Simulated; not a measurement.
# Ti2Hg: one candidate structure, part 2 of 2

Aim: relax Ti2Hg from this start, AlB2 type (P6/mmm, No. 191), and see where it ends.

DFT r2SCAN, scalar-relativistic, plane waves, PAW. Earlier steps stand in the parts before.

## Step 4: Coarse relaxation

Contents of input.yaml:

```yaml
crystal:
  lattice:
    - [4.7358012301, 0.0, 0.0]
    - [-2.3679006151, 4.1013241726, 0.0]
    - [0.0, 0.0, 2.7234638045]
  atoms:
    - { symbol: Ti, position: [0.3333333333, 0.6666666667, 0.5] }
    - { symbol: Ti, position: [0.6666666667, 0.3333333333, 0.5] }
    - { symbol: Hg, position: [0.0, 0.0, 0.0] }
basis:
  ecutwfc: 500
kpoints:
  mp_grid: { grid: [6, 6, 6] }
hamiltonian:
  xc: r2scan
scf:
  occupations: { method: gaussian, width: 0.1 }
  lower_state_search: "off"
output:
  forces: true
  stress: true
  eigenvalues: true
relax:
  adjacent_minimum: "off"
  f_tol: 0.04
  max_steps: 70
  cell: { stress_tol: 0.4 }
```

Run with:

```bash
dft run input.yaml --threads 1 --pin off --max-ram 2560MiB --backend cpu --events-out ev --progress --plain --runs-dir out
```

Output, cut to the lines that bear on the results:

```text
Warning: RAYON_NUM_THREADS=1 ignored (pool sized by the plan → 1); use --threads N
[...]
Pseudopotentials: kind: paw
Pseudopotential: Ti, paw, valence charge 12, recommended cutoff 500 eV (meta_gga), Ti.paw
Pseudopotential: Hg, paw, valence charge 20, recommended cutoff 500 eV (meta_gga), Hg.paw
Functional definition: r2SCAN
[...]
Crystal: 3 atoms, lattice volume = 52.898 Å³
Basis set: ecut = 500 eV, 1311 PW (Γ), exchange–correlation on 144×144×80 points (64 copies of the dense FFT grid, shifted against one another)
Bands: 27, of which v1, the nominal top of the filled ones, is band 22 counted from 1 (21 counted from 0)
Symmetry: 24 space group operations
Space group: P6/mmm (ITA 191), of the structure as read, at distance tolerance 3.8e-5 Å
k-points: 28 of 216
[...]
  atom   2  Ti     0.00000000    -0.00000000     0.00000000
  atom   3  Hg     0.00000000     0.00000000     0.00000000
[...]
--- Stress (GPa, compression-positive) ---
        0.329074       0.000000       0.000000
        0.000000       0.329074       0.000000
        0.000000       0.000000      -0.047126
  P = ⅓ Tr σ = 0.2037 GPa (2.037 kbar)
--- Band table (eV; the first three rows and the last of 28) ---
[... band rows left out ...]
[...]
--- Relaxed structure (1 steps of the walk, 1 accepted, 1 SCFs on fresh bases) ---
  F+E_penalty+E_count = -18835.99014470 eV   max|allowed force component| = 1.357e-16 eV/Å   (the final SCF, on the basis selected at the relaxed cell)
  cell:  # Å, volume = 52.8980 Å³
    - [4.735801230134529, 2.8867523400647765e-11, 0.0]
    - [-2.3679006150922643, 4.101324172555663, 0.0]
    - [0.0, 0.0, 2.7234638045]
  atoms:
    - { symbol: Ti, position: [0.3333333333333333, 0.6666666666666667, 0.49999999999999994] }
    - { symbol: Ti, position: [0.6666666666666666, 0.33333333333333337, 0.49999999999999994] }
    - { symbol: Hg, position: [0.0, 0.0, 0.0] }
```

Run time: 24 s. Hardware: 1 thread of Intel Xeon Platinum 8259CL at 2.50GHz (Skylake/Cascade Lake), shared host; peak memory 0.54 GiB.

Step by step:

```
step  E - E(step 1) (eV/cell)  largest force component (eV/Å)  pressure (GPa)  volume (Å³)
   1                   0.0000                          0.0000            0.20        52.90
   2                   0.0000                          0.0000            0.20        52.90
```

Step 1 is the start. Step 2 repeats the geometry before it on a plane-wave basis chosen anew for that cell, so its energy need not be comparable with the rows above.

|  | before | after | change |
| --- | --- | --- | --- |
| a (Å) | 4.736 | 4.736 | 0.0 % |
| b (Å) | 4.736 | 4.736 | 0.0 % |
| c (Å) | 2.723 | 2.723 | 0.0 % |
| volume (Å³/atom) | 17.63 | 17.63 | 0.0 % |
| shortest distance (Å) | 2.723 | 2.723 | 0.0 % |
| space group (0.01 Å) | P6/mmm | P6/mmm | same |

Forces and stress were held to the start's 24 operations: a distortion of lower symmetry was not tested.

## Step 5: The relaxation

input.yaml: that of step 4 with these lines changed.

```diff
@@ -12,3 +12,3 @@
 kpoints:
-  mp_grid: { grid: [6, 6, 6] }
+  mp_grid: { grid: [12, 12, 16] }
 hamiltonian:
@@ -17,3 +17,2 @@
   occupations: { method: gaussian, width: 0.1 }
-  lower_state_search: "off"
 output:
@@ -24,4 +23,4 @@
   adjacent_minimum: "off"
-  f_tol: 0.04
-  max_steps: 70
-  cell: { stress_tol: 0.4 }
+  f_tol: 0.01
+  max_steps: 80
+  cell: { stress_tol: 0.05 }
```

Run with:

```bash
dft run input.yaml --threads 1 --pin off --max-ram 2560MiB --backend cpu --events-out ev --progress --plain --runs-dir out
```

Output:

```text
Warning: RAYON_NUM_THREADS=1 ignored (pool sized by the plan → 1); use --threads N
[... 10 set-up lines as earlier in the session ...]
Crystal: 3 atoms, lattice volume = 52.898 Å³
Basis set: ecut = 500 eV, 1311 PW (Γ), exchange–correlation on 144×144×80 points (64 copies of the dense FFT grid, shifted against one another)
Bands: 27, of which v1, the nominal top of the filled ones, is band 22 counted from 1 (21 counted from 0)
[... 2 set-up lines as earlier in the session ...]
k-points: 171 of 2304
[... 10 set-up lines as earlier in the session ...]
SCF iter   1: F=—  HF=-18835.964588 eV  |F-HF|=—  |Δ(HF+E_count)|=         —  Δρ=1.89e-2  dr2=2.85e-1  dr2_τ=2.99e-2  ethr=1.77e-3  ⟨swp⟩=3.8  Hψ=15428  notcnv=0
preconditioner: auto → none  [metal: Δε(μ)=0.002 eV  Ē_g=7.006 eV  σ=0.100 eV  W_gap=0.01  n_scr=8 (ndim 8)  ℏωp=22.8 eV  f_vac=0.000  D(μ)=5.52/eV (n_scr^D=68)  sad-step TF]
SCF iter   2: F=—  HF=-18835.997706 eV  |F-HF|=—  |Δ(HF+E_count)|=   3.31e-2  Δρ=6.22e-3  dr2=3.53e-2  dr2_τ=3.07e-3  ethr=6.47e-4  ⟨swp⟩=2.1  Hψ=7441  notcnv=0  defer=29
SCF iter   3: F=—  HF=-18835.998201 eV  |F-HF|=—  |Δ(HF+E_count)|=   4.95e-4  Δρ=3.41e-3  dr2=5.81e-3  dr2_τ=9.02e-4  ethr=8.02e-5  ⟨swp⟩=2.0  Hψ=6921  notcnv=0  defer=29
SCF iter   4: F=—  HF=-18835.998910 eV  |F-HF|=—  |Δ(HF+E_count)|=   7.09e-4  Δρ=1.39e-3  dr2=8.96e-4  dr2_τ=1.29e-4  ethr=1.32e-5  ⟨swp⟩=2.0  Hψ=7441  notcnv=0  defer=25
SCF iter   5: F=—  HF=-18835.998929 eV  |F-HF|=—  |Δ(HF+E_count)|=   1.96e-5  Δρ=3.99e-4  dr2=6.67e-5  dr2_τ=7.04e-6  ethr=2.04e-6  ⟨swp⟩=2.1  Hψ=6577  notcnv=0  defer=25
SCF iter   6: F=—  HF=-18835.998983 eV  |F-HF|=—  |Δ(HF+E_count)|=   5.39e-5  Δρ=7.23e-5  dr2=1.54e-6  dr2_τ=1.59e-7  ethr=1.52e-7  ⟨swp⟩=2.1  Hψ=6526  notcnv=0  defer=25
SCF iter   7: F=-18835.998985 eV  HF=-18835.998985 eV  |F-HF|=1.79e-8  |Δ(HF+E_count)|=   1.87e-6  Δρ=1.13e-5  dr2=4.58e-8  dr2_τ=3.50e-9  ethr=2.27e-10  ⟨swp⟩=3.7  Hψ=20784  notcnv=0
SCF 1 converged in 7 iterations: F = -18835.998985 eV  dr2 = 4.58e-8
relax step   1: F+E_penalty+E_count = -18835.99898493 eV  Δ(F+E_penalty+E_count) = +0.000e0 eV  max|allowed force component| = 1.665e-16 eV/Å  Δτ_max = 0.0000 Å  P = +0.203 GPa  Ω = 52.898 Å³  (7 SCF iters, dr2 threshold 1.00e-7 eV, accepted)
Crystal: 3 atoms, lattice volume = 53.151 Å³
[... 2 set-up lines as earlier in the session ...]
iter 1 solved again at ethr=1.99e-6 eV; its pass at ethr=3.10e-3 eV (dr2=8.75e-4 eV) is discarded
SCF iter   1: F=—  HF=-18835.997172 eV  |F-HF|=—  |Δ(HF+E_count)|=         —  Δρ=1.09e-3  dr2=9.62e-4  dr2_τ=1.91e-3  ethr=1.99e-6  ⟨swp⟩=2.0  Hψ=23132  notcnv=0
preconditioner: auto → none  [metal: Δε(μ)=0.008 eV  Ē_g=6.627 eV  σ=0.100 eV  W_gap=0.05  n_scr=8 (ndim 8)  ℏωp=22.8 eV  f_vac=0.000  D(μ)=5.16/eV (n_scr^D=68)]
SCF iter   2: F=—  HF=-18835.999291 eV  |F-HF|=—  |Δ(HF+E_count)|=   2.12e-3  Δρ=8.14e-4  dr2=5.03e-4  dr2_τ=7.09e-5  ethr=1.99e-6  ⟨swp⟩=2.0  Hψ=8116  notcnv=0
SCF iter   3: F=—  HF=-18835.999173 eV  |F-HF|=—  |Δ(HF+E_count)|=   1.18e-4  Δρ=2.11e-4  dr2=1.61e-5  dr2_τ=2.30e-6  ethr=1.14e-6  ⟨swp⟩=2.0  Hψ=6362  notcnv=0
SCF iter   4: F=—  HF=-18835.999180 eV  |F-HF|=—  |Δ(HF+E_count)|=   6.61e-6  Δρ=1.24e-4  dr2=2.82e-6  dr2_τ=4.74e-7  ethr=3.67e-8  ⟨swp⟩=2.0  Hψ=5482  notcnv=0
SCF iter   5: F=-18835.999183 eV  HF=-18835.999183 eV  |F-HF|=2.68e-8  |Δ(HF+E_count)|=   3.04e-6  Δρ=2.32e-5  dr2=1.95e-7  dr2_τ=1.93e-8  ethr=6.82e-10  ⟨swp⟩=3.1  Hψ=20772  notcnv=0
SCF 2 converged in 5 iterations: F = -18835.999183 eV  dr2 = 1.95e-7
relax step   2: F+E_penalty+E_count = -18835.99918276 eV  Δ(F+E_penalty+E_count) = -1.978e-4 eV  max|allowed force component| = 1.419e-16 eV/Å  Δτ_max = 0.0000 Å  P = -0.287 GPa  Ω = 53.151 Å³  energy of the carried Pulay correction = -1.976e-4 eV  (5 SCF iters, dr2 threshold 3.00e-7 eV, accepted)
Crystal: 3 atoms, lattice volume = 53.019 Å³
iter 1 solved again at ethr=7.16e-7 eV; its pass at ethr=3.10e-3 eV (dr2=3.15e-4 eV) is discarded
SCF iter   1: F=—  HF=-18835.998955 eV  |F-HF|=—  |Δ(HF+E_count)|=         —  Δρ=5.66e-4  dr2=3.32e-4  dr2_τ=4.19e-4  ethr=7.16e-7  ⟨swp⟩=2.1  Hψ=22896  notcnv=0
preconditioner: auto → none  [metal: Δε(μ)=0.003 eV  Ē_g=6.613 eV  σ=0.100 eV  W_gap=0.02  n_scr=8 (ndim 8)  ℏωp=22.8 eV  f_vac=0.000  D(μ)=5.08/eV (n_scr^D=68)]
SCF iter   2: F=—  HF=-18835.999463 eV  |F-HF|=—  |Δ(HF+E_count)|=   5.08e-4  Δρ=5.13e-4  dr2=2.08e-4  dr2_τ=2.53e-5  ethr=7.16e-7  ⟨swp⟩=2.0  Hψ=8214  notcnv=0
SCF iter   3: F=—  HF=-18835.999417 eV  |F-HF|=—  |Δ(HF+E_count)|=   4.59e-5  Δρ=1.02e-4  dr2=4.38e-6  dr2_τ=6.00e-7  ethr=4.73e-7  ⟨swp⟩=2.0  Hψ=6297  notcnv=0
SCF iter   4: F=—  HF=-18835.999417 eV  |F-HF|=—  |Δ(HF+E_count)|=   4.81e-7  Δρ=4.85e-5  dr2=4.94e-7  dr2_τ=9.23e-8  ethr=9.96e-9  ⟨swp⟩=2.0  Hψ=5811  notcnv=0
SCF iter   5: F=-18835.999417 eV  HF=-18835.999417 eV  |F-HF|=4.93e-8  |Δ(HF+E_count)|=   2.76e-7  Δρ=1.27e-5  dr2=3.43e-8  dr2_τ=5.82e-9  ethr=6.82e-10  ⟨swp⟩=4.9  Hψ=17040  notcnv=0
SCF 3 converged in 5 iterations: F = -18835.999417 eV  dr2 = 3.43e-8
relax step   3: F+E_penalty+E_count = -18835.99941725 eV  Δ(F+E_penalty+E_count) = -2.345e-4 eV  max|allowed force component| = 1.850e-16 eV/Å  Δτ_max = 0.0000 Å  P = +0.025 GPa  Ω = 53.019 Å³  energy of the carried Pulay correction = -1.051e-4 eV  (5 SCF iters, dr2 threshold 3.00e-7 eV, accepted)
Crystal: 3 atoms, lattice volume = 53.028 Å³
iter 1 solved again at ethr=1.07e-8 eV; its pass at ethr=3.10e-3 eV (dr2=4.72e-6 eV) is discarded
SCF iter   1: F=—  HF=-18835.999407 eV  |F-HF|=—  |Δ(HF+E_count)|=         —  Δρ=7.94e-5  dr2=4.81e-6  dr2_τ=8.72e-6  ethr=1.07e-8  ⟨swp⟩=2.0  Hψ=22575  notcnv=0
preconditioner: auto → none  [metal: Δε(μ)=0.003 eV  Ē_g=6.621 eV  σ=0.100 eV  W_gap=0.02  n_scr=8 (ndim 8)  ℏωp=22.8 eV  f_vac=0.000  D(μ)=5.11/eV (n_scr^D=68)]
SCF iter   2: F=—  HF=-18835.999415 eV  |F-HF|=—  |Δ(HF+E_count)|=   7.99e-6  Δρ=5.08e-5  dr2=1.64e-6  dr2_τ=2.26e-7  ethr=1.07e-8  ⟨swp⟩=2.0  Hψ=7256  notcnv=0
SCF iter   3: F=—  HF=-18835.999415 eV  |F-HF|=—  |Δ(HF+E_count)|=   3.62e-7  Δρ=1.48e-5  dr2=1.16e-7  dr2_τ=1.42e-8  ethr=3.74e-9  ⟨swp⟩=2.0  Hψ=6317  notcnv=0
SCF iter   4: F=—  HF=-18835.999415 eV  |F-HF|=—  |Δ(HF+E_count)|=   2.41e-8  Δρ=8.00e-6  dr2=1.72e-8  dr2_τ=1.53e-9  ethr=2.64e-10  ⟨swp⟩=2.0  Hψ=5807  notcnv=0
SCF iter   5: F=-18835.999415 eV  HF=-18835.999415 eV  |F-HF|=1.06e-10  |Δ(HF+E_count)|=   1.00e-9  Δρ=1.28e-6  dr2=5.44e-10  dr2_τ=7.14e-11  ethr=2.13e-11  ⟨swp⟩=4.2  Hψ=14626  notcnv=0
SCF 4 converged in 5 iterations: F = -18835.999415 eV  dr2 = 5.44e-10
relax step   4: F+E_penalty+E_count = -18835.99941495 eV  Δ(F+E_penalty+E_count) = +2.298e-6 eV  max|allowed force component| = 1.049e-16 eV/Å  Δτ_max = 0.0000 Å  P = -0.000 GPa  Ω = 53.028 Å³  energy of the carried Pulay correction = -1.104e-4 eV  (5 SCF iters, dr2 threshold 9.36e-9 eV, accepted)
Initial wavefunctions: pseudopotential atomic-orbital guess (no wavefunctions were taken with the density)
iter 1 solved again at ethr=1.60e-8 eV; its pass at ethr=3.10e-3 eV (dr2=7.04e-6 eV) is discarded
SCF iter   1: F=—  HF=-18835.999520 eV  |F-HF|=—  |Δ(HF+E_count)|=         —  Δρ=1.47e-5  dr2=1.51e-8  dr2_τ=1.72e-7  ethr=1.60e-8  ⟨swp⟩=3.0  Hψ=27556  notcnv=0
preconditioner: auto → none  [metal: Δε(μ)=0.002 eV  Ē_g=6.621 eV  σ=0.100 eV  W_gap=0.01  n_scr=8 (ndim 8)  ℏωp=22.8 eV  f_vac=0.000  D(μ)=5.11/eV (n_scr^D=68)]
SCF iter   2: F=—  HF=-18835.999526 eV  |F-HF|=—  |Δ(HF+E_count)|=   5.29e-6  Δρ=6.88e-6  dr2=3.39e-9  dr2_τ=4.08e-9  ethr=3.43e-11  ⟨swp⟩=2.0  Hψ=7910  notcnv=0
SCF iter   3: F=—  HF=-18835.999526 eV  |F-HF|=—  |Δ(HF+E_count)|=   8.10e-9  Δρ=1.79e-6  dr2=7.17e-10  dr2_τ=2.79e-10  ethr=7.71e-12  ⟨swp⟩=3.0  Hψ=8076  notcnv=0
SCF iter   4: F=—  HF=-18835.999526 eV  |F-HF|=—  |Δ(HF+E_count)|=  4.15e-10  Δρ=7.01e-7  dr2=3.50e-10  dr2_τ=4.13e-11  ethr=1.63e-12  ⟨swp⟩=2.0  Hψ=7524  notcnv=0
SCF iter   5: F=-18835.999526 eV  HF=-18835.999526 eV  |F-HF|=3.64e-12  |Δ(HF+E_count)|=  4.73e-11  Δρ=1.79e-7  dr2=6.00e-12  dr2_τ=2.52e-12  ethr=1.00e-12  ⟨swp⟩=4.4  Hψ=21146  notcnv=0
SCF 5 converged in 5 iterations: F = -18835.999526 eV  dr2 = 6.00e-12
relax step   5: F+E_penalty+E_count = -18835.99952551 eV  Δ(F+E_penalty+E_count) = -1.106e-4 eV  max|allowed force component| = 1.234e-16 eV/Å  Δτ_max = 0.0000 Å  P = +0.001 GPa  Ω = 53.028 Å³  stress off target by 3.97e-3 GPa  SCF on the basis re-selected at this cell (its energy is not comparable with the rows above)  (5 SCF iters)
basis re-selected at this cell: Δ(F+E_penalty+E_count) = -1.106e-4 eV, ΔP = +0.001 GPa vs the last step (what re-selecting the basis moved, of the pressure what is left beyond the Pulay correction that the steps carried, after the strain that the cell walked since its last selection, with what the two solves' SCF thresholds leave and, on support functions, any second-order correction that the steps lacked; it is no measure of the basis error at this ecutwfc). This SCF's stress stands 3.97e-3 GPa from its target on what of the cell is left free (relax.cell.stress_tol is 5.00e-2 GPa) and its largest allowed force component is 1.23e-16 eV/Å (relax.f_tol is 1.00e-2 eV/Å): within both
SCF converged after 5 iterations
Free energy (F): -18835.999526 eV
Harris-Foulkes:  -18835.999526 eV  (|F-HF|=3.64e-12)
Internal energy: -18835.973969 eV  (E = F + TS)
E sigma→0 (E₀):  -18835.986747 eV
Entropy (-TS):   -0.025557 eV (-8.519 meV/atom)
Fermi energy:    15.851230 eV
--- Per-component energies (eV) ---
  E_band       = -682.368506
  E_kinetic    = 1150.504213
  E_local      = -4003.143268  (includes V_loc(G=0)·N_el)
  E_nonlocal   = 88.616798
  E_hartree    = 1709.708819
  E_xc         = -395.447861
  E_vxc        = -557.955880  (∫ρ·V_xc dr)
  E_paw        = -12083.733745  (= ΣΔE_a)
  E_vpaw       = -818.508449  (= ΣTr[D̂ρ^β])
  E_aug_tail   = 0.000630  (compensation charges beyond the density's cutoff)
  E_vtau       = 38.699781  (kinetic-family band-sum trace: ∫τ·v_τ [+ j·A + Jᵃ·Aᵃ] dr)
  E_ewald      = -5301.823712
  E_core_change = -0.655842  (= ΣΔE_core)
  E_smearing   = -0.025557  (= −TS)
  E_closure    = -0.000000  (closes the sum)
  Σ components = -18835.999526   (vs F -18835.999526, Δ=0.00e0)
--- Forces (eV/Å), atoms counted from 1 ---
  atom   1  Ti    -0.00000000     0.00000000     0.00000000
  atom   2  Ti     0.00000000    -0.00000000     0.00000000
  atom   3  Hg     0.00000000    -0.00000000     0.00000000
  max |Σ_I F_I| component: 3.70e-17 eV/Å
--- Stress (GPa, compression-positive) ---
        0.003103       0.000000       0.000000
       -0.000000       0.003103       0.000000
        0.000000       0.000000      -0.003968
  P = ⅓ Tr σ = 0.0007 GPa (0.007 kbar)
--- Band table (eV; the first three rows and the last of 171) ---
  k-point 0: bands = ["-102.0749", "-49.8370", "-49.8370", "-49.8325", "-43.3306", "-43.2059", "-18.7336", "-18.7336", "-18.3204", "-18.3204", "-18.1250", "-18.0428", "5.8391", "7.2708", "7.9203", "7.9203", "9.0106", "9.0106", "13.9480", "13.9480", "14.6256", "15.2759", "15.9705", "15.9705", "18.2331", "18.2331", "19.2837"]
  k-point 1: bands = ["-102.0746", "-49.8393", "-49.8364", "-49.8364", "-43.3271", "-43.2025", "-18.7301", "-18.7301", "-18.3179", "-18.3179", "-18.1524", "-18.0679", "5.9791", "7.3284", "7.9276", "7.9276", "8.9063", "8.9063", "14.0658", "14.0658", "14.7198", "15.4149", "15.9696", "15.9696", "18.0929", "18.0929", "19.1837"]
  k-point 2: bands = ["-102.0739", "-49.8586", "-49.8347", "-49.8347", "-43.3169", "-43.1930", "-18.7202", "-18.7202", "-18.3107", "-18.3107", "-18.2302", "-18.1390", "6.3914", "7.4972", "7.9483", "7.9483", "8.6317", "8.6317", "14.3802", "14.3802", "14.9839", "15.8222", "15.9575", "15.9575", "17.7642", "17.7642", "18.9204"]
  k-point 170: bands = ["-102.0674", "-50.0090", "-49.8214", "-49.8214", "-43.1772", "-43.1772", "-18.7498", "-18.7498", "-18.6930", "-18.4492", "-18.4492", "-18.2002", "7.0631", "7.0631", "8.3426", "8.3426", "8.8033", "13.2346", "14.0177", "14.1544", "14.1544", "16.1801", "16.1801", "17.2743", "17.5987", "18.9423", "18.9996"]
--- Relaxed structure (4 steps of the walk, 4 accepted, 1 SCFs on fresh bases) ---
  F+E_penalty+E_count = -18835.99952551 eV   max|allowed force component| = 1.234e-16 eV/Å   (the final SCF, on the basis selected at the relaxed cell)
  cell:  # Å, volume = 53.0277 Å³
    - [4.7494028128559584, 2.8950432547887197e-11, 0.0]
    - [-2.374701406453051, 4.113103488724056, 0.0]
    - [0.0, 0.0, 2.7145266497098888]
  atoms:
    - { symbol: Ti, position: [0.33333333333333337, 0.6666666666666666, 0.5] }
    - { symbol: Ti, position: [0.6666666666666667, 0.33333333333333337, 0.5] }
    - { symbol: Hg, position: [6.80224115512646e-35, -4.695873487139556e-35, 0.0] }
```

It took 2.8 min on 1 thread of Intel Xeon Platinum 8259CL at 2.50GHz (Skylake/Cascade Lake), shared host; peak memory 0.71 GiB.

Step by step:

| step | E - E(step 1) (eV/cell) | largest force component (eV/Å) | pressure (GPa) | volume (Å³) |
| --- | --- | --- | --- | --- |
| 1 | 0.0000 | 0.0000 | 0.20 | 52.90 |
| 2 | -0.0002 | 0.0000 | -0.29 | 53.15 |
| 3 | -0.0004 | 0.0000 | 0.03 | 53.02 |
| 4 | -0.0004 | 0.0000 | 0.00 | 53.03 |
| 5 | -0.0005 | 0.0000 | 0.00 | 53.03 |

Step 1 is the start. Step 5 repeats the geometry before it on a plane-wave basis chosen anew for that cell, so its energy need not be comparable with the rows above.

|  | before | after | change |
| --- | --- | --- | --- |
| a (Å) | 4.736 | 4.749 | +0.3 % |
| b (Å) | 4.736 | 4.749 | +0.3 % |
| c (Å) | 2.723 | 2.715 | -0.3 % |
| volume (Å³/atom) | 17.63 | 17.68 | +0.2 % |
| shortest distance (Å) | 2.723 | 2.715 | -0.3 % |
| space group (0.01 Å) | P6/mmm | P6/mmm | same |

The run keeps the 24 symmetry operations of the start, so it could not have lowered the symmetry.

## Step 6: Results

This closing draws on all 2 parts. Changes of volume or cell count from the first structure of part 1.

Formation energies count from the elements, computed with the same settings in runs not shown here.

| quantity | value |
| --- | --- |
| cell | a = 4.749 Å, b = 4.749 Å, c = 2.715 Å, α = 90.00°, β = 90.00°, γ = 120.00° |
| space group | P6/mmm (No. 191) |
| volume | 17.68 Å³/atom |
| gap on the mesh | none (metal) |
| formation energy from the elements | +0.191 eV/atom |

The space group stayed P6/mmm, and from the first guess the volume went from 16.92 to 17.68 Å³/atom. The formation energy of +0.19 eV/atom is positive, so the elements lie lower than this structure; another structure of the compound can lie lower. Spin-orbit coupling is left out for Hg.
